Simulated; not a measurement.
**GdTe2: a relaxation**

Aim: a sound relaxation of GdTe2. The structure is shown as the input types it.

Computed with an electronic-structure code (DFT PBEsol, scalar-relativistic, plane waves, PAW; settings changed (as first typed), unless a step's input says otherwise).

15 further runs of the same task are left out: 5 that didn't finish, 10 set aside as unsound or not needed.

## (1) The starting structure

It takes space group P4/nmm (No. 129, tetragonal). Conventional cell: a = 2.340 Å, b = 2.340 Å, c = 4.747 Å, α = 90.00°, β = 90.00°, γ = 90.00°. Gd (site symmetry 4mm) has 9 Te at 1.71 to 1.75 Å as nearest neighbours. Te (site symmetry 4mm) has 5 Gd at 1.71 Å as nearest neighbours. Te (site symmetry -4m2) is surrounded by 4 Te at 1.65 Å and 4 Gd at 1.75 Å.

Coordinates:

```xyz
6
Lattice="2.3400 0.0000 0.0000 0.0000 2.3400 0.0000 0.0000 0.0000 4.7465" Properties=species:S:1:pos:R:3 pbc="T T T"
Gd    1.1700    0.0000    1.2985
Gd    0.0000    1.1700    3.4480
Te    1.1700    0.0000    3.0129
Te    0.0000    1.1700    1.7336
Te    0.0000    0.0000    0.0000
Te    1.1700    1.1700    0.0000
```

## (2) Input and run

input.yaml

```yaml
crystal:
  lattice:
    - [2.34000348, 0.0, 0.0]
    - [0.0, 2.34000348, 0.0]
    - [0.0, 0.0, 4.74650822]
  atoms:
    - { symbol: Gd, position: [0.5, 0.0, 0.2735761776], spin: 7.6 }
    - { symbol: Gd, position: [0.0, 0.5, 0.7264238224], spin: 7.6 }
    - { symbol: Te, position: [0.5, 0.0, 0.6347673572] }
    - { symbol: Te, position: [0.0, 0.5, 0.3652326428] }
    - { symbol: Te, position: [0.0, 0.0, 0.0] }
    - { symbol: Te, position: [0.5, 0.5, 0.0] }
basis:
  ecutwfc: 420
kpoints:
  mp_grid: { grid: [8, 8, 4] }
hamiltonian:
  xc: pbesol
scf:
  occupations: { method: gaussian, width: 0.05 }
  lower_state_search: "off"
  max_iter: 60
output:
  forces: true
  eigenvalues: true
  stress: true
magnetization:
  spin_polarized: true
relax:
  adjacent_minimum: "off"
  f_tol: 0.01
  max_steps: 50
  cell: { stress_tol: 0.1 }
```

Run with:

```console
dft run input.yaml --threads 8 --pin off --max-ram 14336MiB --backend cpu --events-out ev --progress --plain --runs-dir out
```

Log, cut to the lines that bear on the results:

```text
Warning: RAYON_NUM_THREADS=8 ignored (pool sized by the plan → 8); use --threads N
[...]
Pseudopotentials: kind: paw
Pseudopotential: Gd, paw, valence charge 18, recommended cutoff 420 eV (normal), Gd.paw
Pseudopotential: Te, paw, valence charge 16, recommended cutoff 420 eV (normal), Te.paw
Functional definition: PBEsol
[...]
Crystal: 6 atoms, lattice volume = 25.990 Å³
Basis set: ecut = 420 eV, 507 PW (Γ), exchange–correlation on 32×32×64 points (8 copies of the dense FFT grid, shifted against one another)
Bands: 70, of which v1, the nominal top of the filled ones, is band 50 counted from 1 (49 counted from 0)
Symmetry: 16 space group operations
Space group: P4/nmm (ITA 129), of the structure as read, at distance tolerance 3.0e-5 Å
Magnetic group: BNS 129.411 (UNI 1071), of the structure as read, at distance tolerance 3.0e-5 Å
k-points: 45 of 256
[...]
Starting moments: Σ|m| = 15.2 μB on 2 of 6 sites
[...]
SCF iter   1: F=—  HF=-45579.903068 eV  |F-HF|=—  |Δ(HF+E_count)|=         —  Δρ=5.89e-1 (↑2.42e-1 ↓5.89e-1)  dr2=8.94e1  dr2_m=2.68e1  M=4.067 μB ∫|m|=4.243 μB  β_m=0.03  ethr=3.10e-3  ⟨swp⟩=31.8  Hψ=70331  notcnv=0  defer=77
[...]
spin=Collinear: Kerker preconditioning applied to the charge; magnetization (m = ρ↑ − ρ↓) channel mixes plain (no charge-response kernel on spin).
[...]
spin-set hold released at iteration 15 (site moments' squared step at or under half its running peak, from the soft ceiling on): the magnetisation degrees of freedom join the quasi-Newton model from the next iteration; the mixer history was flushed
[...]
WARN: the starting moments were not kept: the SCF closed with an absolute magnetisation of 3.0e-5 μB, where they sum to 15.2 μB in size (2 sites). That is at most 0.1 of that sum. Measured as dr2_m measures the in/out step, that magnetisation stands 8.1e-10 eV from none, at or under the [...]
Free energy (F): -46069.614191 eV
[...]
E sigma→0 (E₀):  -46069.613756 eV
Entropy (-TS):   -0.000871 eV (-0.145 meV/atom)
Fermi energy:    12.513952 eV
[...]
--- Forces (eV/Å), atoms counted from 1 ---
  atom   1  Gd    -0.00000000     0.00000000     0.00866984
  atom   2  Gd     0.00000000     0.00000000    -0.00866984
  atom   3  Te     0.00000000     0.00000000    -0.00044851
  atom   4  Te    -0.00000000     0.00000000     0.00044851
  atom   5  Te     0.00000000     0.00000000     0.00000000
  atom   6  Te    -0.00000000     0.00000000    -0.00000000
[...]
--- Stress (GPa, compression-positive) ---
       -0.026933      -0.000000      -0.000000
       -0.000000      -0.026933      -0.000000
       -0.000000      -0.000000      -0.014711
  P = ⅓ Tr σ = -0.0229 GPa (-0.229 kbar)
--- Band table (eV; the first three rows and the last of 90) ---
[...]
--- Relaxed structure (31 steps of the walk, 31 accepted, 4 SCFs on fresh bases) ---
  F+E_penalty+E_count = -46069.61419143 eV   max|allowed force component| = 8.670e-3 eV/Å   (the final SCF, on the basis selected at the relaxed cell)
  cell:  # Å, volume = 170.2442 Å³
    - [4.387696491628969, 7.36828203564904e-33, 0.0]
    - [7.054485220451209e-33, 4.387696491628969, 0.0]
    - [0.0, 0.0, 8.842989980300505]
  atoms:
    - { symbol: Gd, position: [0.5, 8.021229971313916e-36, 0.2718215702132455] }
    - { symbol: Gd, position: [4.0633614485965484e-35, 0.5, 0.7281784297867551] }
    - { symbol: Te, position: [0.5, 4.0803156688269324e-36, 0.6307746359625591] }
    - { symbol: Te, position: [2.8341176884709724e-35, 0.5, 0.3692253640374407] }
    - { symbol: Te, position: [-8.763071296514349e-35, 2.024459482348213e-36, 3.8070167311528675e-21] }
    - { symbol: Te, position: [0.5, 0.5, 3.807016731154323e-21] }
```

Caution: the run may have ended on a state that is not the lowest.

Run time: 2.5 min. Hardware: 8 threads of Intel Xeon Platinum 8488C (Sapphire Rapids), shared host; peak memory 1.4 GiB.

## (3) Checking the result

This run ends as converged, with warnings (cell relax basis refresh, earlier solves read negative, negative dielectric reading). It gives a force component of 20.4 eV/Å at the first step, which is large; a structure far from rest gives such values too, whatever the setting.

Lengths in ångström are taken as bohr, or scaled as if they were, so every distance is 0.53 of its value. The shortest distance in the input is 1.65 Å, between atoms 5 (Te) and 6 (Te).

The cure: give the lengths in the unit that the input reads.

## (4) A check with that setting changed

Besides the cure, the input differs in scf.max_iter, output requests.

Edit input.yaml of step 2 so:

```diff
@@ -2,5 +2,5 @@
   lattice:
-    - [2.34000348, 0.0, 0.0]
-    - [0.0, 2.34000348, 0.0]
-    - [0.0, 0.0, 4.74650822]
+    - [4.4219674747, 0.0, 0.0]
+    - [0.0, 4.4219674747, 0.0]
+    - [0.0, 0.0, 8.9696041678]
   atoms:
@@ -21,7 +21,12 @@
   lower_state_search: "off"
-  max_iter: 60
 output:
   forces: true
+  stress: true
   eigenvalues: true
-  stress: true
+  populations: true
+  hubbard: { sites: [{ species: Gd, l: f }] }
+  write_density: true
+  write_potential: true
+  elf: true
+  volumetric_format: npy
 magnetization:
```

Run with:

```console
dft run input.yaml --threads 8 --pin off --max-ram 14336MiB --backend cpu --events-out ev --progress --plain --runs-dir out
```

From the output:

```text
[...]
Basis set: ecut = 420 eV, 3469 PW (Γ), exchange–correlation on 60×60×120 points (8 copies of the dense FFT grid, shifted against one another)
[...]
Magnetic group: BNS 129.411 (UNI 1071), of the structure as read, at distance tolerance 5.6e-5 Å
k-points: 45 of 256
[...]
SCF iter   1: F=—  HF=-46068.167805 eV  |F-HF|=—  |Δ(HF+E_count)|=         —  Δρ=1.40e-1 (↑1.40e-1 ↓7.56e-2)  dr2=7.50e1  dr2_m=1.08e1  M=11.312 μB ∫|m|=11.385 μB  β_m=0.10  ethr=3.10e-3  ⟨swp⟩=6.3  Hψ=24645  notcnv=0  defer=1
[...]
preconditioner: auto → Kerker (q_TF=auto, 2.484 Å⁻¹)  [metal: Δε(μ)=0.000 eV  Ē_g=8.454 eV  σ=0.050 eV  W_gap=0.00  n_scr=46 (ndim 8)  ℏωp=19.8 eV  f_vac=0.000  D(μ)=67.39/eV (n_scr^D=1730)]
[...]
SCF iter   2: F=—  HF=-46066.592096 eV  |F-HF|=—  |Δ(HF+E_count)|=    1.58e0  Δρ=1.46e-1 (↑1.18e-1 ↓1.46e-1)  dr2=6.75e0  dr2_m=2.77e1  M=13.877 μB ∫|m|=14.681 μB  β_m=0.30  ethr=3.10e-3  ⟨swp⟩=3.5  Hψ=11666  notcnv=0  defer=750
[...]
relax step   1: F+E_penalty+E_count = -46069.57538741 eV  Δ(F+E_penalty+E_count) = +0.000e0 eV  max|allowed force component| = 1.983e-1 eV/Å  Δτ_max = 0.0000 Å  P = -1.725 GPa  Ω = 175.390 Å³  (19 SCF iters, dr2 threshold 1.00e-7 eV, accepted)
[...]
Basis set: ecut = 420 eV, 3277 PW (Γ), exchange–correlation on 60×60×120 points (8 copies of the dense FFT grid, shifted against one another)
[...]
relax step   2: F+E_penalty+E_count = -46069.60040311 eV  Δ(F+E_penalty+E_count) = -2.502e-2 eV  max|allowed force component| = 1.462e-1 eV/Å  Δτ_max = 0.0625 Å  P = +1.198 GPa  Ω = 167.168 Å³  energy of the carried Pulay correction = +1.640e-3 eV  (9 SCF iter
[...]
Basis set: ecut = 420 eV, 3341 PW (Γ), exchange–correlation on 60×60×120 points (8 copies of the dense FFT grid, shifted against one another)
[...]
relax step   3: F+E_penalty+E_count = -46069.61508788 eV  Δ(F+E_penalty+E_count) = -1.468e-2 eV  max|allowed force component| = 1.113e-2 eV/Å  Δτ_max = 0.0281 Å  P = -0.071 GPa  Ω = 170.383 Å³  energy of the carried Pulay correction = +9.892e-4 eV  (8 SCF iter
[...]
relax step   4: F+E_penalty+E_count = -46069.61521187 eV  Δ(F+E_penalty+E_count) = -1.240e-4 eV  max|allowed force component| = 8.974e-4 eV/Å  Δτ_max = 0.0013 Å  P = -0.002 GPa  Ω = 170.197 Å³  energy of the carried Pulay correction = +1.027e-3 eV  (6 SCF iter
[...]
SCF iter   5: F=—  HF=-46069.614200 eV  |F-HF|=—  |Δ(HF+E_count)|=   2.04e-9  Δρ=2.24e-7 (↑2.24e-7 ↓2.02e-7)  dr2=2.50e-10  dr2_m=7.40e-12  M=13.866 μB ∫|m|=14.087 μB  β_m=0.72  ethr=6.82e-12  ⟨swp⟩=2.0  Hψ=10712  notcnv=0
SCF iter   6: F=-46069.614200 eV  HF=-46069.614200 eV  |F-HF|=0.00e0  |Δ(HF+E_count)|=  2.91e-11  Δρ=8.27e-8 (↑8.27e-8 ↓7.76e-8)  dr2=4.36e-11  dr2_m=9.44e-13  M=13.866 μB ∫|m|=14.087 μB  ethr=1.00e-12  ⟨swp⟩=6.9  Hψ=30062  notcnv=0
[...]
relax step   5: F+E_penalty+E_count = -46069.61419979 eV  Δ(F+E_penalty+E_count) = +1.012e-3 eV  max|allowed force component| = 8.990e-4 eV/Å  Δτ_max = 0.0000 Å  P = -0.003 GPa  Ω = 170.197 Å³  stress off target by 1.44e-2 GPa  SCF on the basis re-selected at 
[...]
SCF converged after 6 iterations
Magnetization: 13.8658 μB (56.9329 up, 43.0671 down)
[...]
Free energy (F): -46069.614200 eV
[...]
E sigma→0 (E₀):  -46069.613765 eV
[...]
Fermi energy:    12.520617 eV
[...]
  P = ⅓ Tr σ = -0.0030 GPa (-0.030 kbar)
[...]
--- Relaxed structure (4 steps of the walk, 4 accepted, 1 SCFs on fresh bases) ---
[...]
```

It took 37 s on 8 threads of Intel Xeon Platinum 8488C (Sapphire Rapids), shared host; peak memory 1.4 GiB.

Density in a lattice plane of the grid's cell (edges 4.39 and 8.84 Å, at 0.000 of the third edge), which holds Gd and Te.

Ten even steps from ' ' (0.03 e/Å³) to '@' (17.53 e/Å³):
```
==::                  ::
                        
                        
                        
                        
          ..::..        
        ..++%%++..      
          ==##==        
            ..          
                        
                        
                        
          ......        
        ..==**==..      
        ..==##==..      
          ..::..        
                        
                        
==::                  ::
@@++..              ..++
```
Columns run along the first of these edges and rows up along the second, over one cell in 12 and 20 even steps from the bottom left corner. Atoms in the plane (fractional): Gd at (0.50, 0.27), Te at (0.50, 0.63), Te at (1.00, 0.00).

ELF in the same plane.

Ten even steps from '0' (0.00) to '9' (0.82):
```
125631013652
667520002576
885210001258
432235553223
114676667641
137864346873
148740104784
137740004773
015765456751
002588888520
000135553100
100012321000
110169996101
110399599301
110499499401
431169996113
886213431268
667731013776
125751115752
404641114640
```
Columns run along the first of these edges and rows up along the second, over one cell in 12 and 20 even steps from the bottom left corner. Atoms in the plane (fractional): Gd at (0.50, 0.27), Te at (0.50, 0.63), Te at (1.00, 0.00).

Both are smooth fields of the valence electrons: close to the nuclei they are not physical.

Spin density (up less down) in a lattice plane of the grid's cell (edges 4.39 and 8.84 Å, at 0.000 of the third edge), which holds Gd and Te.

Ten even steps from ' ' (-0.01 e/Å³) to '@' (12.25 e/Å³):
```
                        
                        
                        
                        
                        
                        
                        
                        
                        
                        
                        
                        
            ..          
          ==%%==        
          ==@@==        
            ..          
                        
                        
                        
                        
```
Columns run along the first of these edges and rows up along the second, over one cell in 12 and 20 even steps from the bottom left corner. Atoms in the plane (fractional): Gd at (0.50, 0.27), Te at (0.50, 0.63), Te at (1.00, 0.00).

The highest ELF values outside the cores: 0.79 on the Te–Gd line, 1.3 Å from Te; 0.73 beside Te, off the lines to its neighbours, 1.4 Å from Te.

```csv
run,ending,energy change,pressure (GPa),gap (eV),abs. moment (μB),force (eV/Å),cycles,time
first try,converged,0.0 meV/atom,0.0,0.00,14.09,0.01,-,2.5 min
second try,converged,0,0.0,0.00,14.09,0.00,-,37 s
```

## (5) Summary of results

| quantity | value |
| --- | --- |
| first try | converged |
| setting under test | structure |
| second try | converged |
| energy (zero set by the potentials) | -46069.6142 eV |
| pressure | 0.00 GPa |
| gap on the mesh | none (metal on this mesh) |
| absolute moment | 14.09 μB |
| largest force | 0.001 eV/Å |

Both runs end at the same energy: the doubtful setting did not spoil the result here.
